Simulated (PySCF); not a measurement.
# GaBr with other numerical set-ups, part 3 of 4

PySCF 2.14.0; each run moves one setting of the base script, with the edits that it forces. Earlier steps stand in the parts before.

### 5 Sbkjc (core potential on)

Variant 3 changes basis set: sto-3g → sbkjc; core potential: off → on. The core potential changes with it: totals don't compare.

The input, input.py:

```python
from pyscf import gto, scf
from pyscf.geomopt.geometric_solver import optimize

mol = gto.M(
    atom='Ga 0 0 0; Br 0 0 2.32',
    basis='sbkjc',
    ecp={'Ga': 'sbkjc', 'Br': 'sbkjc'},
    charge=0,
    spin=0,
    verbose=4,
)
mf = scf.RHF(mol)
mf = mf.newton()
mf.kernel()
mol_eq = optimize(mf, maxsteps=30)
print('optimised geometry (angstrom)')
print(mol_eq.tostring('raw'))
print('orbital energies (hartree):', mf.mo_energy[..., max(0, mol.nelec[1]-3):mol.nelec[0]+3].round(4))
```

On the command line:

```bash
python input.py
```

Standard output:

```text
[... 4 set-up lines left out, the same as in an earlier log ...]
[INPUT] num. electrons = 28
[... 8 set-up lines left out, the same as in an earlier log ...]
nuclear repulsion = 33.5297629332931
number of shells = 15
number of NR pGTOs = 82
number of NR cGTOs = 39
basis = sbkjc
ecp = {'Ga': 'sbkjc', 'Br': 'sbkjc'}
[... 36 set-up lines left out, the same as in an earlier log ...]
WARN: HOMO 0.307862967507024 == LUMO 0.308391213435357
[... 1 set-up line left out, the same as in an earlier log ...]
Initial guess E= -239.247104179416  |g|= 14.662
macro= 0  E= -262.812448913355  delta_E= -23.5653  |g|= 8.97686  3 KF 15 JK
macro= 1  E= -268.710864028314  delta_E= -5.89842  |g|= 3.14076  3 KF 15 JK
macro= 2  E= -270.31952223918  delta_E= -1.60866  |g|= 0.946604  3 KF 11 JK
macro= 3  E= -270.36942926754  delta_E= -0.049907  |g|= 0.0135551  4 KF 13 JK
macro= 4  E= -270.369430723605  delta_E= -1.45607e-06  |g|= 0.000180204  2 KF 10 JK
macro= 5  E= -270.369430723605  delta_E= 2.27374e-13  |g|= 7.35843e-06  1 KF 2 JK
Canonicalize SCF orbitals
macro X = 6  E=-270.369430723605  |g|= 7.35843e-06  total 17 KF 73 JK
converged SCF energy = -270.369430723605
Create scanner for <class 'pyscf.grad.rhf.Gradients'>
Create scanner for <class 'pyscf.soscf.newton_ah.SecondOrderRHF'>
input.py

Current date and time:

#|     Arguments passed to driver run_optimizer():      |#
logIni                    <dir>
maxiter                   30
----------------------------------------------------------
Custom engine selected.
Bonds will be generated from interatomic distances less than 1.20 times sum of covalent radii
6 internal coordinates being used (instead of 6 Cartesians)
Internal coordinate system (atoms numbered from 1):
Distance 1-2
Translation-X 1-2
Translation-Y 1-2
Translation-Z 1-2
Rotation-A 1-2
Rotation-B 1-2
Rotation-C 1-2
> ===== Optimization Info: ====
> Job type: Energy minimization
> Maximum number of optimization cycles: 30
> Initial / maximum trust radius (Angstrom): 0.100 / 0.300
> Convergence Criteria:
> Will converge when all 5 criteria are reached:
>  |Delta-E| < 1.00e-06
>  RMS-Grad  < 3.00e-04
>  Max-Grad  < 4.50e-04
>  RMS-Disp  < 1.20e-03
>  Max-Disp  < 1.80e-03
> === End Optimization Info ===

Geometry optimization cycle 1
Cartesian coordinates (Angstrom)
 Atom        New coordinates             dX        dY        dZ
  Ga   0.000000   0.000000   0.000000    0.000000  0.000000  0.000000
  Br   0.000000   0.000000   2.320000    0.000000  0.000000  0.000000

WARN: Mole.unit (angstrom) is changed to Bohr

New geometry
   1 Ga     0.000000000000   0.000000000000   0.000000000000 AA    0.000000000000   0.000000000000   0.000000000000 Bohr
   2 Br     0.000000000000   0.000000000000   2.320000000000 AA    0.000000000000   0.000000000000   4.384164608991 Bohr

******** <class 'pyscf.scf.hf.SecondOrderRHF_Scanner'> ********
method = SecondOrderRHF_Scanner
initial guess = minao
damping factor = 0
level_shift factor = 0
DIIS = <class 'pyscf.scf.diis.CDIIS'>
diis_start_cycle = 1
diis_space = 8
diis_damp = 0
SCF conv_tol = 1e-09
SCF conv_tol_grad = None
SCF max_cycles = 50
direct_scf = True
direct_scf_tol = 1e-13
******** <class 'pyscf.scf.hf.RHF'> Newton solver flags ********
SCF tol = 1e-09
conv_tol_grad = None
max. SCF cycles = 50
direct_scf = True
direct_scf_tol = 1e-13
max_cycle_inner = 12
max_stepsize = 0.05
ah_start_tol = 1e+09
ah_level_shift = 0
ah_conv_tol = 1e-12
ah_lindep = 1e-14
ah_start_cycle = 1
ah_max_cycle = 40
ah_grad_trust_region = 2.5
kf_interval = 4
kf_trust_region = 5
canonicalization = True
Set conv_tol_grad to 3.16228e-05
  HOMO = -0.343771159308678  LUMO = 0.0363838965899798  gap/eV = 10.34455
Initial guess E= -270.369430723635  |g|= 2.12698e-06
macro= 0  E= -270.369430723637  delta_E= -2.33058e-12  |g|= 2.12698e-06  1 KF 2 JK
Canonicalize SCF orbitals
macro X = 1  E=-270.369430723637  |g|= 2.12698e-06  total 2 KF 4 JK
converged SCF energy = -270.369430723637

******** <class 'pyscf.grad.rhf.Gradients_Scanner'> for <class 'pyscf.scf.hf.SecondOrderRHF_Scanner'> ********
unit = Eh/Bohr
--------------- SecondOrderRHF_Scanner gradients ---------------
         x                y                z
0 Ga    -0.0000000000     0.0000000000     0.0220297730
1 Br     0.0000000000    -0.0000000000    -0.0220297730
----------------------------------------------
cycle 1: E = -270.369430724  dE = -270.369  norm(grad) = 0.0311548
Step    0 : Gradient = 2.203e-02/2.203e-02 (rms/max) Energy = -270.3694307236
Hessian Eigenvalues: 5.00000e-02 5.00000e-02 5.00000e-02 ... 5.00000e-02 5.00000e-02 1.39554e-01

Geometry optimization cycle 2
Cartesian coordinates (Angstrom)
 Atom        New coordinates             dX        dY        dZ
  Ga   0.000000  -0.000000  -0.041768    0.000000 -0.000000 -0.041768
  Br  -0.000000   0.000000   2.361768   -0.000000  0.000000  0.041768
New geometry
   1 Ga     0.000000000000  -0.000000000000  -0.041767677877 AA    0.000000000000  -0.000000000000  -0.078929472046 Bohr
   2 Br    -0.000000000000   0.000000000000   2.361767677877 AA   -0.000000000000   0.000000000000   4.463094081037 Bohr

******** <class 'pyscf.scf.hf.SecondOrderRHF_Scanner'> ********
method = SecondOrderRHF_Scanner
initial guess = minao
damping factor = 0
level_shift factor = 0
DIIS = <class 'pyscf.scf.diis.CDIIS'>
diis_start_cycle = 1
diis_space = 8
diis_damp = 0
SCF conv_tol = 1e-09
SCF conv_tol_grad = None
SCF max_cycles = 50
direct_scf = True
direct_scf_tol = 1e-13
******** <class 'pyscf.scf.hf.RHF'> Newton solver flags ********
SCF tol = 1e-09
conv_tol_grad = None
max. SCF cycles = 50
direct_scf = True
direct_scf_tol = 1e-13
max_cycle_inner = 12
max_stepsize = 0.05
ah_start_tol = 1e+09
ah_level_shift = 0
ah_conv_tol = 1e-12
ah_lindep = 1e-14
ah_start_cycle = 1
ah_max_cycle = 40
ah_grad_trust_region = 2.5
kf_interval = 4
kf_trust_region = 5
canonicalization = True
Set conv_tol_grad to 3.16228e-05
  HOMO = -0.354318956257226  LUMO = 0.0298560923031819  gap/eV = 10.45394
Initial guess E= -270.371288085299  |g|= 0.0188882
macro= 0  E= -270.371448563524  delta_E= -0.000160478  |g|= 0.00260453  2 KF 8 JK
macro= 1  E= -270.371448563524  delta_E= 0  |g|= 1.04827e-05  1 KF 2 JK
Canonicalize SCF orbitals
macro X = 2  E=-270.371448563524  |g|= 1.04827e-05  total 4 KF 13 JK
converged SCF energy = -270.371448563524

******** <class 'pyscf.grad.rhf.Gradients_Scanner'> for <class 'pyscf.scf.hf.SecondOrderRHF_Scanner'> ********
unit = Eh/Bohr
--------------- SecondOrderRHF_Scanner gradients ---------------
         x                y                z
0 Ga     0.0000000000    -0.0000000000     0.0044972310
1 Br    -0.0000000000     0.0000000000    -0.0044972310
----------------------------------------------
cycle 2: E = -270.371448564  dE = -0.00201784  norm(grad) = 0.00636005
Step    1 : Displace = 4.177e-02/4.177e-02 (rms/max) Trust = 1.000e-01 (=) Grad = 4.497e-03/4.497e-03 (rms/max) E (change) = -270.3714485635 (-2.018e-03) Quality = 1.160
Hessian Eigenvalues: 5.00000e-02 5.00000e-02 5.00000e-02 ... 5.00000e-02 5.00000e-02 1.11065e-01

Geometry optimization cycle 3
Cartesian coordinates (Angstrom)
 Atom        New coordinates             dX        dY        dZ
  Ga   0.000000   0.000000  -0.052481   -0.000000  0.000000 -0.010714
  Br  -0.000000  -0.000000   2.372481    0.000000 -0.000000  0.010714
New geometry
   1 Ga     0.000000000000   0.000000000000  -0.052481406296 AA    0.000000000000   0.000000000000  -0.099175484532 Bohr
   2 Br    -0.000000000000  -0.000000000000   2.372481406297 AA   -0.000000000000  -0.000000000000   4.483340093523 Bohr

******** <class 'pyscf.scf.hf.SecondOrderRHF_Scanner'> ********
method = SecondOrderRHF_Scanner
initial guess = minao
damping factor = 0
level_shift factor = 0
DIIS = <class 'pyscf.scf.diis.CDIIS'>
diis_start_cycle = 1
diis_space = 8
diis_damp = 0
SCF conv_tol = 1e-09
SCF conv_tol_grad = None
SCF max_cycles = 50
direct_scf = True
direct_scf_tol = 1e-13
******** <class 'pyscf.scf.hf.RHF'> Newton solver flags ********
SCF tol = 1e-09
conv_tol_grad = None
max. SCF cycles = 50
direct_scf = True
direct_scf_tol = 1e-13
max_cycle_inner = 12
max_stepsize = 0.05
ah_start_tol = 1e+09
ah_level_shift = 0
ah_conv_tol = 1e-12
ah_lindep = 1e-14
ah_start_cycle = 1
ah_max_cycle = 40
ah_grad_trust_region = 2.5
kf_interval = 4
kf_trust_region = 5
canonicalization = True
Set conv_tol_grad to 3.16228e-05
  HOMO = -0.350197868884032  LUMO = 0.0293429311742552  gap/eV = 10.32783
Initial guess E= -270.37154669484  |g|= 0.00451486
macro= 0  E= -270.371556017757  delta_E= -9.32292e-06  |g|= 0.000626334  2 KF 8 JK
macro= 1  E= -270.371556017757  delta_E= 0  |g|= 2.92203e-06  1 KF 2 JK
Canonicalize SCF orbitals
macro X = 2  E=-270.371556017757  |g|= 2.92203e-06  total 4 KF 13 JK
converged SCF energy = -270.371556017757

******** <class 'pyscf.grad.rhf.Gradients_Scanner'> for <class 'pyscf.scf.hf.SecondOrderRHF_Scanner'> ********
unit = Eh/Bohr
--------------- SecondOrderRHF_Scanner gradients ---------------
         x                y                z
0 Ga    -0.0000000000     0.0000000000     0.0008632358
1 Br     0.0000000000    -0.0000000000    -0.0008632358
----------------------------------------------
cycle 3: E = -270.371556018  dE = -0.000107454  norm(grad) = 0.0012208
Step    2 : Displace = 1.071e-02/1.071e-02 (rms/max) Trust = 1.414e-01 (+) Grad = 8.632e-04/8.632e-04 (rms/max) E (change) = -270.3715560178 (-1.075e-04) Quality = 1.180
Hessian Eigenvalues: 5.00000e-02 5.00000e-02 5.00000e-02 ... 5.00000e-02 5.00000e-02 8.97459e-02

Geometry optimization cycle 4
Cartesian coordinates (Angstrom)
 Atom        New coordinates             dX        dY        dZ
  Ga   0.000000  -0.000000  -0.055026    0.000000 -0.000000 -0.002545
  Br  -0.000000   0.000000   2.375026   -0.000000  0.000000  0.002545
New geometry
   1 Ga     0.000000000000  -0.000000000000  -0.055026394207 AA    0.000000000000  -0.000000000000  -0.103984814674 Bohr
   2 Br    -0.000000000000   0.000000000000   2.375026394207 AA   -0.000000000000   0.000000000000   4.488149423665 Bohr

******** <class 'pyscf.scf.hf.SecondOrderRHF_Scanner'> ********
method = SecondOrderRHF_Scanner
initial guess = minao
damping factor = 0
level_shift factor = 0
DIIS = <class 'pyscf.scf.diis.CDIIS'>
diis_start_cycle = 1
diis_space = 8
diis_damp = 0
SCF conv_tol = 1e-09
SCF conv_tol_grad = None
SCF max_cycles = 50
direct_scf = True
direct_scf_tol = 1e-13
******** <class 'pyscf.scf.hf.RHF'> Newton solver flags ********
SCF tol = 1e-09
conv_tol_grad = None
max. SCF cycles = 50
direct_scf = True
direct_scf_tol = 1e-13
max_cycle_inner = 12
max_stepsize = 0.05
ah_start_tol = 1e+09
ah_level_shift = 0
ah_conv_tol = 1e-12
ah_lindep = 1e-14
ah_start_cycle = 1
ah_max_cycle = 40
ah_grad_trust_region = 2.5
kf_interval = 4
kf_trust_region = 5
canonicalization = True
Set conv_tol_grad to 3.16228e-05
  HOMO = -0.349058024186623  LUMO = 0.0292806034713163  gap/eV = 10.29512
Initial guess E= -270.371559865149  |g|= 0.00105342
macro= 0  E= -270.371560374454  delta_E= -5.09305e-07  |g|= 0.000146373  2 KF 6 JK
macro= 1  E= -270.371560374454  delta_E= -7.95808e-13  |g|= 1.2462e-05  1 KF 2 JK
Canonicalize SCF orbitals
macro X = 2  E=-270.371560374454  |g|= 1.2462e-05  total 4 KF 11 JK
converged SCF energy = -270.371560374454

******** <class 'pyscf.grad.rhf.Gradients_Scanner'> for <class 'pyscf.scf.hf.SecondOrderRHF_Scanner'> ********
unit = Eh/Bohr
--------------- SecondOrderRHF_Scanner gradients ---------------
         x                y                z
0 Ga    -0.0000000000    -0.0000000000     0.0000454698
1 Br     0.0000000000     0.0000000000    -0.0000454698
----------------------------------------------
cycle 4: E = -270.371560374  dE = -4.3567e-06  norm(grad) = 6.4304e-05
Step    3 : Displace = 2.545e-03/2.545e-03 (rms/max) Trust = 2.000e-01 (+) Grad = 4.547e-05/4.547e-05 (rms/max) E (change) = -270.3715603745 (-4.357e-06) Quality = 1.049
Hessian Eigenvalues: 5.00000e-02 5.00000e-02 5.00000e-02 ... 5.00000e-02 5.00000e-02 8.50187e-02

Geometry optimization cycle 5
Cartesian coordinates (Angstrom)
 Atom        New coordinates             dX        dY        dZ
  Ga   0.000000  -0.000000  -0.055168    0.000000  0.000000 -0.000142
  Br  -0.000000   0.000000   2.375168   -0.000000 -0.000000  0.000142
New geometry
   1 Ga     0.000000000000  -0.000000000000  -0.055167901770 AA    0.000000000000  -0.000000000000  -0.104252225212 Bohr
   2 Br    -0.000000000000   0.000000000000   2.375167901770 AA   -0.000000000000   0.000000000000   4.488416834203 Bohr

******** <class 'pyscf.scf.hf.SecondOrderRHF_Scanner'> ********
method = SecondOrderRHF_Scanner
initial guess = minao
damping factor = 0
level_shift factor = 0
DIIS = <class 'pyscf.scf.diis.CDIIS'>
diis_start_cycle = 1
diis_space = 8
diis_damp = 0
SCF conv_tol = 1e-09
SCF conv_tol_grad = None
SCF max_cycles = 50
direct_scf = True
direct_scf_tol = 1e-13
******** <class 'pyscf.scf.hf.RHF'> Newton solver flags ********
SCF tol = 1e-09
conv_tol_grad = None
max. SCF cycles = 50
direct_scf = True
direct_scf_tol = 1e-13
max_cycle_inner = 12
max_stepsize = 0.05
ah_start_tol = 1e+09
ah_level_shift = 0
ah_conv_tol = 1e-12
ah_lindep = 1e-14
ah_start_cycle = 1
ah_max_cycle = 40
ah_grad_trust_region = 2.5
kf_interval = 4
kf_trust_region = 5
canonicalization = True
Set conv_tol_grad to 3.16228e-05
  HOMO = -0.348680128302004  LUMO = 0.0293393830041287  gap/eV = 10.28643
Initial guess E= -270.371560385264  |g|= 5.80637e-05
macro= 0  E= -270.371560386824  delta_E= -1.55984e-09  |g|= 5.80637e-05  1 KF 4 JK
macro= 1  E= -270.371560386825  delta_E= -6.82121e-13  |g|= 8.27236e-06  1 KF 2 JK
Canonicalize SCF orbitals
macro X = 2  E=-270.371560386825  |g|= 8.27236e-06  total 3 KF 9 JK
converged SCF energy = -270.371560386825

******** <class 'pyscf.grad.rhf.Gradients_Scanner'> for <class 'pyscf.scf.hf.SecondOrderRHF_Scanner'> ********
unit = Eh/Bohr
--------------- SecondOrderRHF_Scanner gradients ---------------
         x                y                z
0 Ga     0.0000000000     0.0000000000     0.0000002006
1 Br    -0.0000000000    -0.0000000000    -0.0000002006
----------------------------------------------
cycle 5: E = -270.371560387  dE = -1.23702e-08  norm(grad) = 2.83712e-07
Step    4 : Displace = 1.415e-04/1.415e-04 (rms/max) Trust = 2.828e-01 (+) Grad = 2.006e-07/2.006e-07 (rms/max) E (change) = -270.3715603868 (-1.237e-08) Quality = 1.017
Hessian Eigenvalues: 5.00000e-02 5.00000e-02 5.00000e-02 ... 5.00000e-02 5.00000e-02 8.50187e-02
Converged! =D

    #| If this code has benefited your research, please support us by citing: |#
    #| Wang, L.-P.; Song, C.C. (2016) "Geometry optimization made simple with |#
    #| translation and rotation coordinates", J. Chem, Phys. 144, 214108.     |#
    #|                                     |#
optimised geometry (angstrom)
Ga          0.00000000       -0.00000000       -0.05516790
Br         -0.00000000        0.00000000        2.37516790
orbital energies (hartree): [-0.4064 -0.4064 -0.3438  0.0364  0.0364  0.1224]
```

Wall time 6.4 s (1 thread, shared host).

This run: at the starting geometry E(SCF) = -270.369431 Eh, 6 macro-iterations, optimised bond 2.430 Å in 5 steps; the optimisation lowers the energy by 0.058 eV.

Along the way:

| step | energy from step 1 (hartree) |
| --- | --- |
| 1 | 0.000000 |
| 2 | -0.002018 |
| 3 | -0.002125 |
| 4 | -0.002130 |
| 5 | -0.002130 |

The bond:

```csv
bond,before (Å),after (Å),change (Å)
Ga1–Br2,2.320,2.430,+0.110
```

(Part 3 of 4 ends here.)
